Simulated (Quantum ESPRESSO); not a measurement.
# CuPd6 (Pm-3m) in Quantum ESPRESSO: reference runs

Reference runs on CuPd6: the cell as given.

All numbers are computed with Quantum ESPRESSO 7.5; they aren't measurements. Logs are shortened: lines on timing, memory, paths and dates and some standing lists are left out, and cuts for length are marked.

## Step 1: The crystal as given

The structure is cubic, space group Pm-3m (No. 221). The conventional cell has a = 4.630 Å, b = 4.630 Å, c = 4.630 Å, α = 90.00°, β = 90.00°, γ = 90.00°. Around Cu (site symmetry m-3m) lie 24 Pd at 3.41 Å. Around Pd (site symmetry 4mm) lie 5 Pd at 1.92 Å.

The cell was built by a generator and needn't be a form met in nature.

## Step 2: Single point, PBE

pw.in

```
&CONTROL
  calculation = 'scf'
  prefix = 'pwscf'
  outdir = './tmp'
  pseudo_dir = './pseudo'
  tprnfor = .true.
  tstress = .true.
  disk_io = 'low'
/
&SYSTEM
  ibrav = 0
  nat = 7
  ntyp = 2
  ecutwfc = 60
  ecutrho = 440
  nbnd = 76
  occupations = 'smearing'
  smearing = 'fd'
  degauss = 0.00367493
/
&ELECTRONS
  conv_thr = 1.4d-09
  electron_maxstep = 120
  mixing_beta = 0.5
/
ATOMIC_SPECIES
Cu    63.5460 Cu.paw.z_11.ld1.psl.v1.0.0-low.upf
Pd   106.4200 Pd_ONCV_PBE-1.0.oncvpsp.upf
CELL_PARAMETERS angstrom
   4.6303067000    0.0000000000    0.0000000000
   0.0000000000    4.6303067000    0.0000000000
   0.0000000000    0.0000000000    4.6303067000
ATOMIC_POSITIONS crystal
Cu     0.0000000000    0.0000000000    0.0000000000
Pd     0.5000000000    0.5000000000    0.2070000000
Pd     0.5000000000    0.5000000000    0.7930000000
Pd     0.2070000000    0.5000000000    0.5000000000
Pd     0.7930000000    0.5000000000    0.5000000000
Pd     0.5000000000    0.2070000000    0.5000000000
Pd     0.5000000000    0.7930000000    0.5000000000
K_POINTS automatic
6 6 6 0 0 0
```

pp_density.in

```
&INPUTPP
  prefix = 'pwscf'
  outdir = './tmp'
  filplot = 'density.dat'
  plot_num = 0
/
&PLOT
  nfile = 1
  filepp(1) = 'density.dat'
  iflag = 3
  output_format = 6
  fileout = 'density.cube'
/
```

pp_potential.in

```
&INPUTPP
  prefix = 'pwscf'
  outdir = './tmp'
  filplot = 'potential.dat'
  plot_num = 11
/
&PLOT
  nfile = 1
  filepp(1) = 'potential.dat'
  iflag = 3
  output_format = 6
  fileout = 'potential.cube'
/
```

Potentials or basis: SSSP 1.3 efficiency PBE.

Started as:

```console
$ OMP_NUM_THREADS=1 pw.x -in pw.in > pw.out
$ OMP_NUM_THREADS=1 pp.x -in pp_density.in > pp_density.out
$ OMP_NUM_THREADS=1 pp.x -in pp_potential.in > pp_potential.out
```

pw.out:

```text
This program is part of the open-source Quantum ESPRESSO suite
     for quantum simulation of materials; please cite
         "P. Giannozzi et al., J. Phys.:Condens. Matter 21 395502 (2009);
         "P. Giannozzi et al., J. Phys.:Condens. Matter 29 465901 (2017);
         "P. Giannozzi et al., J. Chem. Phys. 152 154105 (2020);
     in publications or presentations arising from this work. More details at

     file Cu.paw.z_11.ld1.psl.v1.0.0-low.upf: wavefunction(s)  4S 3D renormalized
     Message from routine setup:
     using ibrav=0 with symmetry is DISCOURAGED, use correct ibrav instead

     G-vector sticks info
     --------------------
     sticks:   dense  smooth     PW     G-vecs:    dense   smooth      PW
     Sum        2701    1465    421               104415    42115    6619

     Using Slab Decomposition

     bravais-lattice index     =            0
     lattice parameter (alat)  =       8.7500  a.u.
     unit-cell volume          =     669.9245 (a.u.)^3
     number of atoms/cell      =            7
     number of atomic types    =            2
     number of electrons       =       119.00
     number of Kohn-Sham states=           76
     kinetic-energy cutoff     =      60.0000  Ry
     charge density cutoff     =     440.0000  Ry
     scf convergence threshold =      1.4E-09
     mixing beta               =       0.5000
     number of iterations used =            8  plain     mixing
     Exchange-correlation= PBE
                           (   1   4   3   4   0   0   0)

     celldm(1)=   8.750012  celldm(2)=   0.000000  celldm(3)=   0.000000
     celldm(4)=   0.000000  celldm(5)=   0.000000  celldm(6)=   0.000000

     crystal axes: (cart. coord. in units of alat)
               a(1) = (   1.000000   0.000000   0.000000 )
               a(2) = (   0.000000   1.000000   0.000000 )
               a(3) = (   0.000000   0.000000   1.000000 )

     reciprocal axes: (cart. coord. in units 2 pi/alat)
               b(1) = (  1.000000  0.000000  0.000000 )
               b(2) = (  0.000000  1.000000  0.000000 )
               b(3) = (  0.000000  0.000000  1.000000 )

     PseudoPot. # 1 for Cu read from file:
     Cu.paw.z_11.ld1.psl.v1.0.0-low.upf
     Pseudo is Projector augmented-wave + core cor, Zval = 11.0
     Generated using &quot;atomic&quot; code by A. Dal Corso  v.6.3MaX
     Shape of augmentation charge: PSQ
     Using radial grid of 1199 points,  6 beta functions with:
                l(1) =   0
                l(2) =   0
                l(3) =   1
                l(4) =   1
                l(5) =   2
                l(6) =   2
     Q(r) pseudized with 0 coefficients

     PseudoPot. # 2 for Pd read from file:
     Pd_ONCV_PBE-1.0.oncvpsp.upf
     Pseudo is Norm-conserving, Zval = 18.0
     Generated using ONCVPSP code by D. R. Hamann
     Using radial grid of 1410 points,  6 beta functions with:
                l(1) =   0
                l(2) =   0
                l(3) =   1
                l(4) =   1
                l(5) =   2
                l(6) =   2

     atomic species   valence    mass     pseudopotential
     Cu               11.00    63.54600     Cu( 1.00)
     Pd               18.00   106.42000     Pd( 1.00)

     48 Sym. Ops., with inversion, found

   Cartesian axes

     site n.     atom                  positions (alat units)
         1        Cu     tau(   1) = (   0.0000000   0.0000000   0.0000000  )
         2        Pd     tau(   2) = (   0.5000000   0.5000000   0.2070000  )
         3        Pd     tau(   3) = (   0.5000000   0.5000000   0.7930000  )
         4        Pd     tau(   4) = (   0.2070000   0.5000000   0.5000000  )
         5        Pd     tau(   5) = (   0.7930000   0.5000000   0.5000000  )
         6        Pd     tau(   6) = (   0.5000000   0.2070000   0.5000000  )
         7        Pd     tau(   7) = (   0.5000000   0.7930000   0.5000000  )

     number of k points=    20  Fermi-Dirac smearing, width (Ry)=  0.0037
                       cart. coord. in units 2pi/alat
        k(    1) = (   0.0000000   0.0000000   0.0000000), wk =   0.0092593
        k(    2) = (   0.0000000   0.0000000   0.1666667), wk =   0.0555556
        k(    3) = (   0.0000000   0.0000000   0.3333333), wk =   0.0555556
        k(    4) = (   0.0000000   0.0000000  -0.5000000), wk =   0.0277778
        k(    5) = (   0.0000000   0.1666667   0.1666667), wk =   0.1111111
        k(    6) = (   0.0000000   0.1666667   0.3333333), wk =   0.2222222
[... 12 lines left out ...]
        k(   19) = (   0.3333333  -0.5000000  -0.5000000), wk =   0.0555556
        k(   20) = (  -0.5000000  -0.5000000  -0.5000000), wk =   0.0092593

     Dense  grid:   104415 G-vectors     FFT dimensions: (  60,  60,  60)

     Smooth grid:    42115 G-vectors     FFT dimensions: (  45,  45,  45)

     Initial potential from superposition of free atoms

     starting charge     118.9977, renormalised to     119.0000
     Starting wfcs are   69 randomized atomic wfcs +    7 random wfcs

     Self-consistent Calculation

     iteration #  1     ecut=    60.00 Ry     beta= 0.50
     Davidson diagonalization with overlap
     ethr =  1.00E-02,  avg # of iterations =  6.2

     total energy              =   -1711.12943592 Ry
     estimated scf accuracy    <      22.84557063 Ry
[... 106 lines left out ...]
     iteration # 17     ecut=    60.00 Ry     beta= 0.50
     Davidson diagonalization with overlap
     ethr =  8.02E-12,  avg # of iterations =  3.2

     End of self-consistent calculation

          k = 0.0000 0.0000 0.0000 (  5257 PWs)   bands (ev):

   -68.2064 -66.4683 -66.4683 -66.4683 -66.3769 -66.3769 -38.1674 -34.5901
   -34.5901 -34.5901 -34.1291 -34.1291 -34.1291 -33.6162 -33.6162 -32.4232
   -32.4232 -32.4232 -30.9795 -30.9795 -30.9795 -30.7468 -30.7468 -30.7468
     3.8416  10.0118  10.0118  10.0118  10.1946  10.4711  10.4711  10.4711
    11.4735  11.4735  12.1127  12.1127  12.1127  13.0251  14.8333  14.8333
    15.6795  15.6795  15.6795  16.4284  16.4284  16.4284  17.0800  17.0800
    17.0800  18.9047  18.9047  19.2695  19.2695  19.4742  19.4742  19.4742
    20.5966  22.3271  22.3271  22.3271  22.5524  23.2337  23.2337  23.2337
    23.8869  23.8869  29.9172  29.9172  29.9172  29.9712  30.3806  30.3806
    30.3806  31.1597  31.1597  32.1665
[... 94 lines left out ...]
   -67.9833 -66.9875 -66.8917 -66.4682 -66.1736 -65.8549 -37.1969 -36.1243
   -35.6958 -34.4664 -34.3894 -34.2840 -34.2365 -32.6736 -32.3312 -32.2604
   -32.1155 -31.9465 -31.7365 -31.0822 -30.9383 -30.9171 -30.8230 -30.7856
     5.7696   7.9756   8.9927   9.1976   9.2093   9.7387   9.7587  11.9115
    12.3150  12.3640  12.6505  12.7097  13.4999  13.7981  14.0227  14.3339
    15.3445  15.4018  15.9517  16.2160  16.6809  16.8407  16.8546  17.8551
    18.1648  18.5446  18.9065  19.2615  19.3717  19.4570  19.5378  19.7221
    19.7729  20.1989  20.6751  21.2191  21.3904  21.8246  21.8555  25.5389
    25.8625  25.8753  26.6174  27.6901  28.2021  28.8987  29.2649  30.7419
    31.1329  31.7797  33.5583  35.5361

          k = 0.0000-0.5000-0.5000 (  5248 PWs)   bands (ev):

   -67.9415 -66.9875 -66.9875 -66.4682 -66.1590 -65.8146 -36.9210 -36.1175
   -36.1175 -34.4365 -34.4223 -34.2840 -34.2840 -32.3522 -32.3127 -32.3127
   -32.0679 -31.8751 -31.8751 -31.1459 -30.9383 -30.9383 -30.8072 -30.7941
     6.2033   7.8290   9.0072   9.0072   9.2232   9.2232   9.6761  12.0292
    12.4350  12.4350  12.4594  13.0290  13.8148  13.8148  13.8986  14.2304
    15.6760  15.6760  15.6928  16.6128  16.6128  16.6833  16.7260  17.6873
    18.2622  18.4670  19.0492  19.3550  19.3550  19.4707  19.7476  19.9762
    19.9991  19.9991  20.2283  20.2283  21.1096  21.4445  21.9296  25.8384
    26.1940  26.5208  26.6982  26.6982  27.9314  27.9314  29.0350  32.0591
    32.0591  33.8253  33.8253  34.8128
[... 55 lines left out ...]
   -67.9490 -66.9875 -66.8932 -66.6364 -66.0384 -65.8537 -37.0888 -36.1177
   -35.7130 -34.7219 -34.3894 -34.3203 -34.2788 -32.4829 -32.2718 -32.2053
   -32.1148 -31.9334 -31.7367 -31.0822 -30.9809 -30.9564 -30.8164 -30.7908
     6.0365   7.9801   8.4945   8.7372   9.5863   9.6797  10.1662  12.0181
    12.1979  12.3577  12.5984  12.8785  13.5560  13.6610  14.0879  14.5732
    15.2517  15.2825  15.6767  16.1291  16.3809  16.9573  17.2893  17.8347
    18.3563  18.8986  18.9753  19.2973  19.3743  19.4324  19.5322  19.6052
    19.7725  20.1334  20.8419  21.3136  21.3572  21.7455  21.8818  23.6484
    23.9619  25.5441  26.0903  28.2787  29.4436  30.2343  31.1200  31.4386
    31.4811  32.0436  33.6256  35.1436

          k = 0.1667-0.5000-0.5000 (  5260 PWs)   bands (ev):

   -67.9052 -66.9875 -66.9875 -66.6398 -66.0228 -65.8146 -36.8071 -36.1109
   -36.1109 -34.7138 -34.4223 -34.3203 -34.3203 -32.2484 -32.2484 -32.1844
   -32.0679 -31.8670 -31.8670 -31.1458 -30.9809 -30.9809 -30.8072 -30.7968
     6.4949   7.8356   8.4889   8.4889   9.5997   9.6560   9.6560  12.1302
    12.4012  12.5128  12.6716  12.6716  13.7863  13.8642  13.8642  14.4829
    15.3655  15.5867  15.5867  16.5341  16.6878  16.7836  16.7836  17.6739
    18.2653  19.2009  19.3261  19.3261  19.4306  19.4790  19.6680  19.6680
    19.7227  20.0244  20.4623  20.4623  20.8999  21.6298  21.9312  23.8535
    24.7624  24.8434  24.8434  28.5048  30.0079  30.0079  30.9421  32.5097
    32.5097  33.7379  33.7379  34.9939
[... 16 lines left out ...]
   -67.8682 -66.9875 -66.9146 -66.8450 -65.8983 -65.8429 -36.7870 -36.1042
   -35.8391 -35.1493 -34.3903 -34.3883 -34.3536 -32.1727 -32.1654 -32.1112
   -32.0865 -31.8829 -31.7564 -31.0829 -31.0815 -31.0382 -30.8087 -30.8000
     6.7381   7.9608   8.0750   8.2431   9.5213   9.8698  10.3309  11.2716
    12.2693  12.4402  12.9960  13.1914  13.4494  13.8171  14.1984  14.5613
    15.1036  15.1390  15.5344  16.5680  16.8853  17.0688  17.1399  17.7666
    18.0083  18.9591  19.0224  19.3932  19.4144  19.4966  19.6286  19.8010
    20.1682  20.2405  21.0407  21.0459  21.2847  21.7835  21.8320  22.2224
    22.4862  23.7257  24.1085  30.6417  31.3612  31.9524  32.0161  32.7949
    32.8490  33.0156  34.2460  34.7256

          k = 0.3333-0.5000-0.5000 (  5272 PWs)   bands (ev):

   -67.8182 -66.9875 -66.9875 -66.8769 -65.8708 -65.8146 -36.4802 -36.0972
   -36.0972 -35.3002 -34.4223 -34.3893 -34.3893 -32.1237 -32.1237 -32.0680
   -31.9153 -31.8348 -31.8348 -31.1458 -31.0822 -31.0822 -30.8072 -30.8032
     7.2942   7.8496   8.0265   8.0265   9.4585   9.9436   9.9436  11.0219
    12.3913  12.5589  13.1188  13.1188  13.5022  14.0931  14.0931  14.6109
    15.0536  15.4612  15.4612  16.6970  16.8679  16.8679  17.5093  17.6470
    17.8762  19.0052  19.0052  19.4216  19.4952  19.5100  19.9335  19.9335
    20.2503  20.6476  20.6476  20.6531  20.7388  21.8295  21.9345  22.1481
    22.7037  22.7798  22.7798  31.1444  32.3825  32.3825  33.3617  33.6180
    33.6180  33.9440  33.9440  35.2244

          k =-0.5000-0.5000-0.5000 (  5232 PWs)   bands (ev):

   -67.7629 -66.9875 -66.9875 -66.9875 -65.8146 -65.8146 -36.0902 -36.0902
   -36.0902 -35.7992 -34.4223 -34.4223 -34.4223 -32.0681 -32.0681 -32.0681
   -31.8007 -31.8007 -31.8007 -31.1458 -31.1458 -31.1458 -30.8071 -30.8071
     7.8569   7.8569   7.8569   8.0051   9.3928  10.0268  10.0268  10.0268
    12.5954  12.5954  13.2864  13.2864  13.2864  14.3607  14.3607  14.3607
    15.4033  15.4033  15.4033  16.7018  16.7018  16.7018  17.6337  17.6337
    18.6087  18.9007  18.9007  18.9007  19.5032  19.5032  20.5567  20.5567
    20.5567  20.6990  21.0928  21.0928  21.0928  21.1636  21.1636  21.1636
    21.9025  21.9374  21.9374  32.9255  32.9255  32.9255  34.4704  34.4704
    34.4704  35.4765  35.4765  36.0946

     the Fermi energy is    21.1786 ev

!    total energy              =   -1726.84921981 Ry
     estimated scf accuracy    <          1.3E-10 Ry
     smearing contrib. (-TS)   =      -0.00294114 Ry
     internal energy E=F+TS    =   -1726.84627867 Ry

     The total energy is F=E-TS. E is the sum of the following terms:
     one-electron contribution =   -1190.16897992 Ry
     hartree contribution      =     674.42304900 Ry
     xc contribution           =    -198.50975325 Ry
     ewald contribution        =    -922.79542845 Ry
     one-center paw contrib.   =     -89.79516604 Ry

     convergence has been achieved in  17 iterations

     Forces acting on atoms (cartesian axes, Ry/au):

     atom    1 type  1   force =     0.00000000    0.00000000    0.00000000
     atom    2 type  2   force =     0.00000000    0.00000000   -1.63775346
     atom    3 type  2   force =     0.00000000    0.00000000    1.63775346
     atom    4 type  2   force =    -1.63775346    0.00000000    0.00000000
     atom    5 type  2   force =     1.63775346    0.00000000    0.00000000
     atom    6 type  2   force =     0.00000000   -1.63775346    0.00000000
     atom    7 type  2   force =     0.00000000    1.63775346    0.00000000

     Total force =     4.011660     Total SCF correction =     0.000160

     Computing stress (Cartesian axis) and pressure

          total   stress  (Ry/bohr**3)                   (kbar)     P=     3412.57
   0.02319815   0.00000000   0.00000000         3412.57        0.00        0.00
   0.00000000   0.02319815   0.00000000            0.00     3412.57        0.00
   0.00000000   0.00000000   0.02319815            0.00        0.00     3412.57

=------------------------------------------------------------------------------=
   JOB DONE.
=------------------------------------------------------------------------------=
```

It took 3.3 min on 1 thread of Intel Xeon Platinum 8488C (Sapphire Rapids), shared host; peak memory 0.53 GiB.

Results:

```yaml
Free_energy: -23494.9806 eV
Pressure: 341.3 GPa
Largest_force: 42.108 eV/Å
Band_gap_on_the_k_mesh: none (metal or under the smearing width)
```

Forces in eV/Å, atoms in the order of the input:
```
Cu    0.000   0.000   0.000
Pd    0.000   0.000 -42.108
Pd    0.000   0.000  42.108
Pd  -42.108   0.000   0.000
Pd   42.108   0.000   0.000
Pd    0.000 -42.108   0.000
Pd    0.000  42.108   0.000
```

Levels at points of the mesh, in eV from the Fermi level:
```
              k point  band 57  band 58  band 59  band 60  band 61  band 62  band 63  band 64
   (0.00, 0.00, 0.00)    -0.58     1.15     1.15     1.15     1.37     2.06     2.06     2.06
  (0.00, 0.00, -0.50)    -1.26    -1.11    -1.11    -0.15     2.06     3.09     3.49     3.65
 (0.00, -0.50, -0.50)    -1.18    -1.18    -0.95    -0.95    -0.07     0.27     0.75     4.66
(-0.50, -0.50, -0.50)    -0.62    -0.48    -0.09    -0.09    -0.09    -0.02    -0.02    -0.02
```

Caveat: the pressure on the cell as given is tens of GPa; forces of over 1 eV/Å show positions far from the minimum, so gaps and moduli don't describe the material at rest.
